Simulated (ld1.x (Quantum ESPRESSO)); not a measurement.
**Chromium: generating and testing a TM potential**

Aim: build the potential from the settings below, then test how well it stands in for the atom: other configurations, scattering, ghost states and the plane-wave cutoff that it needs.

Method: ld1.x (Quantum ESPRESSO) 7.5, PBE, scalar-relativistic.

**1. The atom and the settings**

The settings as typed:

```
element                 : chromium (Cr, Z = 24)
type                    : norm-conserving Troullier–Martins (Kleinman–Bylander form)
frozen core             : [Ar]
valence charge          : 6
reference configuration : 3d6 4s0 4p0
partial waves           : 4s (bound, empty): rc 3.15 bohr; 4p (bound, empty): rc 3.55 bohr; 3d (bound): rc 1.20 bohr
local potential         : the d channel
core correction         : not asked for
```

An earlier all-electron run gives the scale for the radii.

All-electron outer shells of the reference configuration (PBE, scalar-relativistic, ld1.x):

```csv
shell,level (eV),outermost node (bohr),outermost maximum (bohr)
3s,-71.77,0.36,0.78
3p,-43.31,0.33,0.80
4s,-3.56,1.13,2.85
3d,-1.33,–,0.86
4p,-0.85,1.26,4.30
```

**2. The generation run**

The input, Cr.in:

```
 &input
   title='Cr', zed=24., rel=1, dft='PBE', iswitch=3,
   config='[Ar] 3d6 4s0 4p0',
   nld=3, rlderiv=3.85, eminld=-2.0, emaxld=5.0, deld=0.02
 /
 &inputp
   pseudotype=2, tm=.true., lloc=2,
   nlcc=.false.,
   file_pseudopw='Cr.UPF', file_wfcaegen='ae.wfc', file_wfcncgen='nc.wfc', file_beta='beta', file_chi='chi'
 /
3
4S  1  0   0.00   0.00  3.15  3.15  0.0
4P  2  1   0.00   0.00  3.55  3.55  0.0
3D  3  2   6.00   0.00  1.20  1.20  0.0
 &test
   configts(1)='3d6 4s0 4p0'
 /
```

Command:

```bash
$ ld1.x < Cr.in > Cr.out
```

The output, Cr.out (without the banner and most projector matrices):

```text
     Program LD1 v.7.5
     --------------------------- All-electron run ----------------------------

     Cr
     scalar relativistic calculation

     atomic number is 24.00
     dft =PBE   lsd =0 sic =0 latt =0  beta=0.20 tr2=1.0E-14
     Exchange-correlation= PBE
                           (   1   4   3   4   0   0   0)
     mesh =1183 r(mesh) =  99.18097 a.u. xmin = -7.00 dx = 0.01250
     1 Ry =  13.60569312 eV, c = 137.03599908

     n l     nl                  e(Ry)          e(Ha)          e(eV)
     1 0     1S 1( 2.00)      -432.0943      -216.0471     -5878.9422
     2 0     2S 1( 2.00)       -48.8586       -24.4293      -664.7545
     2 1     2P 1( 6.00)       -41.0375       -20.5187      -558.3433
     3 0     3S 1( 2.00)        -5.2753        -2.6376       -71.7738
     3 1     3P 1( 6.00)        -3.1833        -1.5916       -43.3107
     3 2     3D 1( 6.00)        -0.0979        -0.0490        -1.3325
     4 0     4S 1( 0.00)        -0.2613        -0.1306        -3.5551
     4 1     4P 1( 0.00)        -0.0624        -0.0312        -0.8488

     final scf error:  3.4E-15 reached in  36 iterations

     Etot =   -2100.931120 Ry,   -1050.465560 Ha,  -28584.624093 eV

     Ekin =    2122.177345 Ry,    1061.088673 Ha,   28873.693712 eV
     Encl =   -5017.140324 Ry,   -2508.570162 Ha,  -68261.671600 eV
     Eh   =     891.440925 Ry,     445.720463 Ha,   12128.671668 eV
     Exc  =     -97.409067 Ry,     -48.704533 Ha,   -1325.317872 eV

     normalization and overlap integrals

     s(1S/1S) =  1.000000  <r> =   0.0636  <r2> =    0.0054  r(max) =   0.0417
     s(2S/2S) =  1.000000  <r> =   0.2931  <r2> =    0.1015  r(max) =   0.2428
     s(2P/2P) =  1.000000  <r> =   0.2598  <r2> =    0.0831  r(max) =   0.1988
     s(3S/3S) =  1.000000  <r> =   0.9046  <r2> =    0.9463  r(max) =   0.7764
     s(3P/3P) =  1.000000  <r> =   0.9714  <r2> =    1.1177  r(max) =   0.7961
     s(3D/3D) =  1.000003  <r> =   1.7896  <r2> =    5.0771  r(max) =   0.8581
     s(4S/4S) =  1.000000  <r> =   3.5989  <r2> =   15.2332  r(max) =   2.8489
     s(4P/4P) =  1.000000  <r> =   5.8413  <r2> =   41.3342  r(max) =   4.3036

     ------------------------ End of All-electron run ------------------------

     --------------------- Generating NC pseudopotential ---------------------

      Generating local pot.: lloc=2, matching radius rcloc =   1.2000

      Wfc   4S  rcut= 3.149  Using Troullier-Martins method

      Wfc   4P  rcut= 3.568  Using Troullier-Martins method

     ------------------- End of pseudopotential generation -------------------

     [... the all-electron block is printed once more ...]


     Computing logarithmic derivative in   3.86985
     Computing logarithmic derivative in   3.86985
     Computing the partial wave expansion
     R is outside the sphere for l=    0 j= 0.00
     R is outside the sphere for l=    1 j= 0.00
       no projector for channel:   2

     ---------------------- Testing the pseudopotential ----------------------

     Cr
     scalar relativistic calculation

     atomic number is 24.00   valence charge is  6.00
     dft =PBE   lsd =0 sic =0 latt =0  beta=0.20 tr2=1.0E-14
     mesh =1183 r(mesh) =  99.18097 xmin = -7.00 dx = 0.01250

     n l     nl             e AE (Ry)        e PS (Ry)    De AE-PS (Ry)
     3 2     3D   1( 6.00)       -0.09794       -0.09794        0.00000
     1 0     4S   1( 0.00)       -0.26129       -0.26129        0.00000
     2 1     4P   1( 0.00)       -0.06238       -0.06238       -0.00000

     eps = 5.3E-15  iter = 13

     Etot =   -2100.931120 Ry,   -1050.465560 Ha,  -28584.624093 eV
     Etotps =   -19.352741 Ry,      -9.676371 Ha,    -263.307456 eV

     Ekin =      44.948178 Ry,      22.474089 Ha,     611.551121 eV
     Encl =     -79.511103 Ry,     -39.755552 Ha,   -1081.803671 eV
     Ehrt =      20.225654 Ry,      10.112827 Ha,     275.184041 eV
     Ecxc =      -5.015470 Ry,      -2.507735 Ha,     -68.238948 eV

     ---------------------- End of pseudopotential test ----------------------
```

Wall time 2.4 s (1 thread of Neoverse-V2, shared host). This counts the later configuration tests of the new file too.

All-electron and pseudo partial waves u(r) = r·R(r), from the program's wave files:

```csv
r (bohr),3d AE,3d PS,4s AE,4s PS
0.178,0.1437,0.0593,0.1356,0.0245
0.355,0.4312,0.3351,-0.0048,0.0498
0.533,0.6370,0.6484,-0.1903,0.0772
0.710,0.7326,0.7715,-0.2309,0.1074
0.888,0.7502,0.7617,-0.1619,0.1418
1.065,0.7258,0.7261,-0.0445,0.1810
1.243,0.6827,0.6827,0.0836,0.2257
1.420,0.6340,0.6340,0.2014,0.2753
1.598,0.5853,0.5853,0.3027,0.3291
1.775,0.5397,0.5397,0.3843,0.3840
1.953,0.4976,0.4976,0.4481,0.4370
2.130,0.4597,0.4597,0.4952,0.4836
2.308,0.4253,0.4253,0.5286,0.5207
2.485,0.3945,0.3945,0.5498,0.5462
2.662,0.3666,0.3666,0.5613,0.5601
2.840,0.3411,0.3411,0.5646,0.5645
3.018,0.3180,0.3180,0.5613,0.5613
3.195,0.2969,0.2969,0.5528,0.5528
3.373,0.2775,0.2775,0.5401,0.5401
3.550,0.2597,0.2597,0.5242,0.5242
3.728,0.2433,0.2433,0.5059,0.5059
3.905,0.2281,0.2281,0.4859,0.4859
4.083,0.2140,0.2140,0.4647,0.4647
4.260,0.2009,0.2009,0.4429,0.4429
4.438,0.1887,0.1887,0.4206,0.4206
4.615,0.1774,0.1774,0.3985,0.3985
```

**3. Testing the new file in other configurations**

The input, Cr.test.in:

```
 &input
   title='Cr', zed=24., rel=1, dft='PBE', iswitch=2,
   config='[Ar] 3d6 4s0 4p0'
 /
 &test
   file_pseudo='Cr.UPF', nconf=8,
   configts(1)='3d6 4s0 4p0',
   configts(2)='3d5 4s1 4p0',
   configts(3)='3d5 4s0 4p0',
   configts(4)='3d4 4s0 4p0',
   configts(5)='3d4 4s1 4p1',
   configts(6)='3d4 4s2 4p0',
   configts(7)='3d5 4s0.5 4p0',
   configts(8)='3d5.5 4s0.5 4p0'
 /
```

Command:

```bash
$ ld1.x < Cr.test.in > Cr.test.out
```

Cr.test.out, the pseudopotential blocks, each with the warnings that came before it:

```text
     ---------------------- Testing the pseudopotential ----------------------

     Cr
     scalar relativistic calculation

     atomic number is 24.00   valence charge is  6.00
     dft =PBE   lsd =0 sic =0 latt =0  beta=0.20 tr2=1.0E-14
     mesh =1183 r(mesh) =  99.18097 xmin = -7.00 dx = 0.01250

     n l     nl             e AE (Ry)        e PS (Ry)    De AE-PS (Ry)
     3 2     3D   1( 6.00)       -0.09794       -0.09794        0.00000
     1 0     4S   1( 0.00)       -0.26129       -0.26129        0.00000
     2 1     4P   1( 0.00)       -0.06238       -0.06238       -0.00000

     eps = 5.1E-15  iter = 13

     Etot =   -2100.931120 Ry,   -1050.465560 Ha,  -28584.624093 eV
     Etotps =   -19.352741 Ry,      -9.676371 Ha,    -263.307456 eV

     Ekin =      44.948178 Ry,      22.474089 Ha,     611.551122 eV
     Encl =     -79.511103 Ry,     -39.755552 Ha,   -1081.803671 eV
     Ehrt =      20.225654 Ry,      10.112827 Ha,     275.184041 eV
     Ecxc =      -5.015470 Ry,      -2.507735 Ha,     -68.238948 eV

     ---------------------- End of pseudopotential test ----------------------

     ---------------------- Testing the pseudopotential ----------------------

     Cr
     scalar relativistic calculation

     atomic number is 24.00   valence charge is  6.00
     dft =PBE   lsd =0 sic =0 latt =0  beta=0.20 tr2=1.0E-14
     mesh =1183 r(mesh) =  99.18097 xmin = -7.00 dx = 0.01250

     n l     nl             e AE (Ry)        e PS (Ry)    De AE-PS (Ry)
     3 2     3D   1( 5.00)       -0.21409       -0.21498        0.00089
     1 0     4S   1( 1.00)       -0.29450       -0.29238       -0.00212
     2 1     4P   1( 0.00)       -0.07265       -0.07081       -0.00184

     eps = 5.2E-15  iter = 25

     Etot =   -2101.058399 Ry,   -1050.529200 Ha,  -28586.355814 eV
     Etotps =   -19.478942 Ry,      -9.739471 Ha,    -265.024512 eV
     dEtot_ae =      -0.127279 Ry
     dEtot_ps =      -0.126201 Ry,   Delta E=      -0.001078 Ry

     Ekin =      42.984774 Ry,      21.492387 Ha,     584.837643 eV
     Encl =     -77.556597 Ry,     -38.778298 Ha,   -1055.211252 eV
     Ehrt =      19.526516 Ry,       9.763258 Ha,     265.671791 eV
     Ecxc =      -4.859400 Ry,      -2.429700 Ha,     -66.115501 eV
     Epseu=       0.425763 Ry,       0.212882 Ha,       5.792807 eV

     ---------------------- End of pseudopotential test ----------------------

     Warning: n=2, l=1 expected 0 nodes, found 1
     ---------------------- Testing the pseudopotential ----------------------

     Cr
     scalar relativistic calculation

     atomic number is 24.00   valence charge is  6.00
     dft =PBE   lsd =0 sic =0 latt =0  beta=0.20 tr2=1.0E-14
     mesh =1183 r(mesh) =  99.18097 xmin = -7.00 dx = 0.01250

     n l     nl             e AE (Ry)        e PS (Ry)    De AE-PS (Ry)
     3 2     3D   1( 5.00)       -0.72577       -0.72201       -0.00376
     1 0     4S   1( 0.00)       -0.73147       -0.72550       -0.00597  !
     2 1     4P   1( 0.00)       -0.44104       -0.44104        0.00000

     eps = 9.1E-15  iter = 12

     Etot =   -2100.551196 Ry,   -1050.275598 Ha,  -28579.454958 eV
     Etotps =   -18.975017 Ry,      -9.487509 Ha,    -258.168264 eV
     dEtot_ae =       0.379924 Ry
     dEtot_ps =       0.377724 Ry,   Delta E=       0.002201 Ry

     Ekin =      44.298021 Ry,      22.149010 Ha,     602.705274 eV
     Encl =     -75.361350 Ry,     -37.680675 Ha,   -1025.343407 eV
     Ehrt =      16.703174 Ry,       8.351587 Ha,     227.258261 eV
     Ecxc =      -4.614862 Ry,      -2.307431 Ha,     -62.788391 eV

     ---------------------- End of pseudopotential test ----------------------

     Warning: n=1, l=0 expected 0 nodes, found 1
     ---------------------- Testing the pseudopotential ----------------------

     Cr
     scalar relativistic calculation

     atomic number is 24.00   valence charge is  6.00
     dft =PBE   lsd =0 sic =0 latt =0  beta=0.20 tr2=1.0E-14
     mesh =1183 r(mesh) =  99.18097 xmin = -7.00 dx = 0.01250

     n l     nl             e AE (Ry)        e PS (Ry)    De AE-PS (Ry)
     3 2     3D   1( 4.00)       -1.67988       -1.68876        0.00888  !
     1 0     4S   1( 0.00)       -1.37009       -1.64393        0.27384  !
     2 1     4P   1( 0.00)       -0.98872       -0.98872        0.00000

     eps = 9.3E-15  iter = 23

     Etot =   -2099.371357 Ry,   -1049.685678 Ha,  -28563.402430 eV
     Etotps =   -17.795148 Ry,      -8.897574 Ha,    -242.115325 eV
     dEtot_ae =       1.559763 Ry
     dEtot_ps =       1.557593 Ry,   Delta E=       0.002171 Ry

     Ekin =      41.350285 Ry,      20.675143 Ha,     562.599294 eV
     Encl =     -67.401427 Ry,     -33.700714 Ha,    -917.043133 eV
     Ehrt =      12.164930 Ry,       6.082465 Ha,     165.512311 eV
     Ecxc =      -3.908937 Ry,      -1.954468 Ha,     -53.183796 eV

     ---------------------- End of pseudopotential test ----------------------

     BEWARE! Errors in PS-KS equations
     Warning: n=3, l=2 expected 0 nodes, found 1
     ---------------------- Testing the pseudopotential ----------------------

     Cr
     scalar relativistic calculation

     atomic number is 24.00   valence charge is  6.00
     dft =PBE   lsd =0 sic =0 latt =0  beta=0.20 tr2=1.0E-14
     mesh =1183 r(mesh) =  99.18097 xmin = -7.00 dx = 0.01250

     n l     nl             e AE (Ry)        e PS (Ry)    De AE-PS (Ry)
     3 2     3D   1( 4.00)       -0.54691       -0.75830        0.21139  !
     1 0     4S   1( 1.00)       -0.42770       -0.42770        0.00000
     2 1     4P   1( 1.00)       -0.15520       -0.15520        0.00000

     eps = 5.8E-26  iter =  6

     Etot =   -2100.800717 Ry,   -1050.400359 Ha,  -28582.849872 eV
     Etotps =    -3.616113 Ry,      -1.808057 Ha,     -49.199730 eV
     dEtot_ae =       0.130403 Ry
     dEtot_ps =      15.736628 Ry,   Delta E=     -15.606225 Ry

     Ekin =      -3.616113 Ry,      -1.808057 Ha,     -49.199730 eV
     Encl =       0.000000 Ry,       0.000000 Ha,       0.000000 eV
     Ehrt =       0.000000 Ry,       0.000000 Ha,       0.000000 eV
     Ecxc =       0.000000 Ry,       0.000000 Ha,       0.000000 eV

     ---------------------- End of pseudopotential test ----------------------

     Warning: convergence not achieved
     ---------------------- Testing the pseudopotential ----------------------

     Cr
     scalar relativistic calculation

     atomic number is 24.00   valence charge is  6.00
     dft =PBE   lsd =0 sic =0 latt =0  beta=0.20 tr2=1.0E-14
     mesh =1183 r(mesh) =  99.18097 xmin = -7.00 dx = 0.01250

     n l     nl             e AE (Ry)        e PS (Ry)    De AE-PS (Ry)
     3 2     3D   1( 4.00)       -0.44061       -0.44572        0.00511  !
     1 0     4S   1( 2.00)       -0.36103       -0.35691       -0.00412
     2 1     4P   1( 0.00)       -0.10368       -0.10368        0.00000

     eps = 5.9E-11  iter =201

     Etot =   -2101.065740 Ry,   -1050.532870 Ha,  -28586.455691 eV
     Etotps =   -19.480184 Ry,      -9.740092 Ha,    -265.041401 eV
     dEtot_ae =      -0.134620 Ry
     dEtot_ps =      -0.127443 Ry,   Delta E=      -0.007177 Ry

     Ekin =      39.459258 Ry,      19.729629 Ha,     536.870560 eV
     Encl =     -73.852834 Ry,     -36.926417 Ha,   -1004.818999 eV
     Ehrt =      18.320796 Ry,       9.160398 Ha,     249.267126 eV
     Ecxc =      -4.595244 Ry,      -2.297622 Ha,     -62.521483 eV
     Epseu=       1.187841 Ry,       0.593920 Ha,      16.161396 eV

     ---------------------- End of pseudopotential test ----------------------

     ---------------------- Testing the pseudopotential ----------------------

     Cr
     scalar relativistic calculation

     atomic number is 24.00   valence charge is  6.00
     dft =PBE   lsd =0 sic =0 latt =0  beta=0.20 tr2=1.0E-14
     mesh =1183 r(mesh) =  99.18097 xmin = -7.00 dx = 0.01250

     n l     nl             e AE (Ry)        e PS (Ry)    De AE-PS (Ry)
     3 2     3D   1( 5.00)       -0.45608       -0.45540       -0.00068
     1 0     4S   1( 0.50)       -0.50443       -0.50146       -0.00297
     2 1     4P   1( 0.00)       -0.24687       -0.24426       -0.00261

     eps = 8.1E-15  iter = 30

     Etot =   -2100.859459 Ry,   -1050.429729 Ha,  -28583.649091 eV
     Etotps =   -19.281191 Ry,      -9.640596 Ha,    -262.333973 eV
     dEtot_ae =       0.071661 Ry
     dEtot_ps =       0.071550 Ry,   Delta E=       0.000112 Ry

     Ekin =      43.586583 Ry,      21.793291 Ha,     593.025669 eV
     Encl =     -76.511426 Ry,     -38.255713 Ha,   -1040.990976 eV
     Ehrt =      18.129737 Ry,       9.064868 Ha,     246.667633 eV
     Ecxc =      -4.738144 Ry,      -2.369072 Ha,     -64.465729 eV
     Epseu=       0.252058 Ry,       0.126029 Ha,       3.429430 eV

     ---------------------- End of pseudopotential test ----------------------

     ---------------------- Testing the pseudopotential ----------------------

     Cr
     scalar relativistic calculation

     atomic number is 24.00   valence charge is  6.00
     dft =PBE   lsd =0 sic =0 latt =0  beta=0.20 tr2=1.0E-14
     mesh =1183 r(mesh) =  99.18097 xmin = -7.00 dx = 0.01250

     n l     nl             e AE (Ry)        e PS (Ry)    De AE-PS (Ry)
     3 2     3D   1( 5.50)       -0.14274       -0.14246       -0.00028
     1 0     4S   1( 0.50)       -0.27284       -0.27159       -0.00125
     2 1     4P   1( 0.00)       -0.06427       -0.06327       -0.00101

     eps = 5.4E-15  iter = 30

     Etot =   -2101.005039 Ry,   -1050.502520 Ha,  -28585.629816 eV
     Etotps =   -19.426491 Ry,      -9.713245 Ha,    -264.310871 eV
     dEtot_ae =      -0.073919 Ry
     dEtot_ps =      -0.073750 Ry,   Delta E=      -0.000170 Ry

     Ekin =      44.093358 Ry,      22.046679 Ha,     599.920694 eV
     Encl =     -78.707768 Ry,     -39.353884 Ha,   -1070.873743 eV
     Ehrt =      19.949005 Ry,       9.974502 Ha,     271.420038 eV
     Ecxc =      -4.951131 Ry,      -2.475565 Ha,     -67.363566 eV
     Epseu=       0.190046 Ry,       0.095023 Ha,       2.585706 eV

     ---------------------- End of pseudopotential test ----------------------
```

1 test gave no usable energy difference (3d4 4s1 4p1).

Energies count from the reference configuration 3d6 4s0 4p0; the error is all-electron less pseudo. A star marks tests that logged a warning. The frozen-core shift comes from a second all-electron run, not shown, with the core orbitals held at their reference shape; it is that run's ΔE less the relaxed one.

```tsv
valence configuration	charge	ΔE all-electron (eV)	error AE − PS (meV)	frozen-core shift (meV)
3d5 4s1 4p0	0	-1.732	-15	+24
3d5 4s0 4p0 *	+1	5.169	+30	+10
3d4 4s0 4p0 *	+2	21.222	+30	+228
3d4 4s2 4p0 *	0	-1.832	-98	+204
3d5 4s0.5 4p0	+0.5	0.975	+1.5	+15
3d5.5 4s0.5 4p0	0	-1.006	-2.3	+4.0
```

**4. Logarithmic derivatives**

Taken from the files of the generation run. The phase is arctan(r·u′/u) with u = r·R, unwrapped, with energies in Ry. A pole is an energy at which the radial function vanishes at the test radius. The pseudo phase is shifted by a multiple of π to meet the all-electron one at the reference energy. Levels narrower than the energy grid can be missing from the poles. The last column is the largest difference on the grid between −1 and +1 Ry.

| channel | radius (bohr) | reference (Ry) | poles AE | poles PS | window around the reference with phases within 0.05 rad (Ry) | largest difference near zero (rad) |
| --- | --- | --- | --- | --- | --- | --- |
| s | 3.87 | -0.26 | 0.25, 3.54 | 0.23, 1.54, 4.31 | below 0.7 | 0.108 |
| p | 3.87 | -0.06 | 0.80, 4.19 | 0.77, 3.25 | below 1.4 | 0.012 |
| d | 3.87 | -0.10 | -0.04, 1.87 | -0.04, 1.88 | below 3.1 | 0.008 |

Phases (rad) along the scan:

```csv
E (Ry),s AE,s PS,d AE,d PS
-2.00,1.367,1.366,1.393,1.393
-1.52,1.325,1.324,1.369,1.369
-1.04,1.236,1.236,1.330,1.330
-0.56,0.863,0.860,1.250,1.250
-0.08,-1.298,-1.300,-1.254,-1.254
0.40,-1.633,-1.645,-2.136,-2.134
0.88,-1.794,-1.902,-3.859,-3.852
1.36,-2.148,-4.510,-4.546,-4.543
1.84,-3.914,-4.901,-4.705,-4.703
2.32,-4.485,-5.875,-4.808,-4.804
2.80,-4.619,-7.525,-4.955,-4.944
3.28,-4.686,-7.725,-5.682,-5.553
3.76,-4.733,-7.801,-7.487,-7.443
4.24,-4.778,-7.848,-7.718,-7.706
4.72,-4.836,-7.886,-7.799,-7.791
```

**5. Cutoff and ghost test in a Bessel basis**

A separate test, outside the generator: the pseudo-atom's Hamiltonian at the reference potential is diagonalised in spherical Bessel functions j_l(qr) that vanish at 20 bohr, with q² up to the cutoff.

All-electron valence levels (Ry): 4s -0.2613, 4p -0.0624, 3d -0.0979. The lowest levels of each channel (Ry) by cutoff; the last column sums, over occupied levels, occupation times the distance from the level at 400 Ry. A positive value at high cutoff is not a bound level.

```csv
cutoff (Ry),s #1,s #2,p #1,p #2,d #1,f #1,Σ f·Δε (mRy)
8,-4.0076,-0.2597,-0.0623,0.0462,0.0412,0.0977,834.8
21,-13.5475,-0.2613,-1.9784,-0.0623,0.0405,0.0977,830.6
40,-18.0240,-0.2613,-6.1511,-0.0623,0.0390,0.0977,821.5
70,-19.5235,-0.2613,-8.4792,-0.0623,0.0042,0.0977,613.0
110,-19.6738,-0.2613,-8.9066,-0.0623,-0.0892,0.0977,52.6
140,-19.6750,-0.2613,-8.9189,-0.0623,-0.0976,0.0977,2.1
160,-19.6761,-0.2613,-8.9191,-0.0623,-0.0978,0.0977,0.6
200,-19.6781,-0.2613,-8.9199,-0.0623,-0.0979,0.0977,0.4
400,-19.6786,-0.2613,-8.9206,-0.0623,-0.0979,0.0977,0.0
```

The sum stays within 10 mRy from 140 Ry and within 1 mRy from 160 Ry. The sum leaves out empty levels, which can need more. Ghost test: ghost states, bound below the all-electron valence or empty levels of the same l: s at -267.7 eV, p at -121.4 eV.

**6. Outcome**

```
                                                quantity                                                                       value
               cutoffs for 10 and 1 mRy, occupied levels                                                           140 Ry and 160 Ry
                                            bound ghosts                                            s at -267.74 eV, p at -121.37 eV
                            largest test error (AE − PS)  -98 meV, for 3d4 4s2 4p0 (one of 4 tests with a warning) (1 test unsolved)
largest phase difference near zero energy, channels read                                                                   0.108 rad
```

It has a bound ghost (s, p), a state that the atom doesn't have, and that rules the file out. The worst unpolarised test, 3d4 4s2 4p0, is off by 98 meV on 1.8 eV; by total energies transferability rates as fair where solved. Of the tests 1 gave no usable energy difference, which is a warning in itself. It counts as very hard, with 140 Ry needed at the looser tolerance. Of the channels read, s scatters worst near zero energy, by up to 0.11 rad. The pseudo curves have a pole with no partner nearby in the atom's: s at 1.54 Ry. At positive energy that is a spurious or a displaced resonance.
